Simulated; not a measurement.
# GeCl2: the cost of one run

Program: an electronic-structure code. Level of theory: DFT PBE+D3(BJ), scalar-relativistic, plane waves, PAW. These are calculated values, not measurements.

2 further runs of the same task are left out: 1 that didn't finish, 1 set aside as unsound or not needed.

## (1) Starting point

It takes space group P-3m1 (No. 164, trigonal). Conventional cell: a = 3.356 Å, b = 3.356 Å, c = 23.000 Å, α = 90.00°, β = 90.00°, γ = 120.00°. Around Ge (site symmetry 3m) lie 6 Cl at 2.32 Å. Cl (site symmetry 3m) is surrounded by 3 Ge at 2.32 Å.

As a file:

```cif
data_structure
_symmetry_space_group_name_H-M 'P-3m1'
_symmetry_Int_Tables_number 164
_cell_length_a 3.3557
_cell_length_b 3.3557
_cell_length_c 23.0000
_cell_angle_alpha 90.000
_cell_angle_beta 90.000
_cell_angle_gamma 120.000
_cell_volume 224.29
loop_
_atom_site_label
_atom_site_type_symbol
_atom_site_symmetry_multiplicity
_atom_site_Wyckoff_symbol
_atom_site_fract_x
_atom_site_fract_y
_atom_site_fract_z
_atom_site_occupancy
Ge1 Ge 2 d 0.33333 0.66667 0.37998 1
Cl1 Cl 2 c 0.00000 0.00000 0.32453 1
Cl2 Cl 2 d 0.66667 0.33333 0.43543 1
```

Recipe of the guess: sheets of the CuCl2 type as a bilayer. Its size is a rough estimate.

Only a and b are periodic; c spans vacuum, so the box's volume, pressure and space group aren't properties of the sheet.

## (2) The guess as it stands, on a coarse mesh

Contents of input.yaml:

```yaml
crystal:
  lattice:
    - [3.35565903, 0.0, 0.0]
    - [-1.67782951, 2.90608626, 0.0]
    - [0.0, 0.0, 23.0]
  atoms:
    - { symbol: Ge, position: [0.0, 0.0, 0.37998316] }
    - { symbol: Ge, position: [0.33333333, 0.66666667, 0.62001684] }
    - { symbol: Cl, position: [0.66666667, 0.33333333, 0.32453153] }
    - { symbol: Cl, position: [0.33333333, 0.66666667, 0.43543478] }
    - { symbol: Cl, position: [0.66666667, 0.33333333, 0.67546847] }
    - { symbol: Cl, position: [0.0, 0.0, 0.56456522] }
  periodic: [true, true, false]
basis:
  ecutwfc: 420
kpoints:
  mp_grid: { grid: [6, 6, 1] }
hamiltonian:
  xc: pbe
  dispersion: d3bj
scf:
  occupations: { method: gaussian, width: 0.1 }
  lower_state_search: "off"
output:
  forces: true
  stress: true
  eigenvalues: true
```

On the command line:

```sh
$ dft run input.yaml --threads 1 --pin off --max-ram 2048MiB --backend cpu --events-out ev --progress --plain --runs-dir out
```

What time and memory should one allow on 1 thread of Intel Xeon 6975P-C (Granite Rapids), shared host?

About 4.3 s, with a peak of 0.56 GiB.
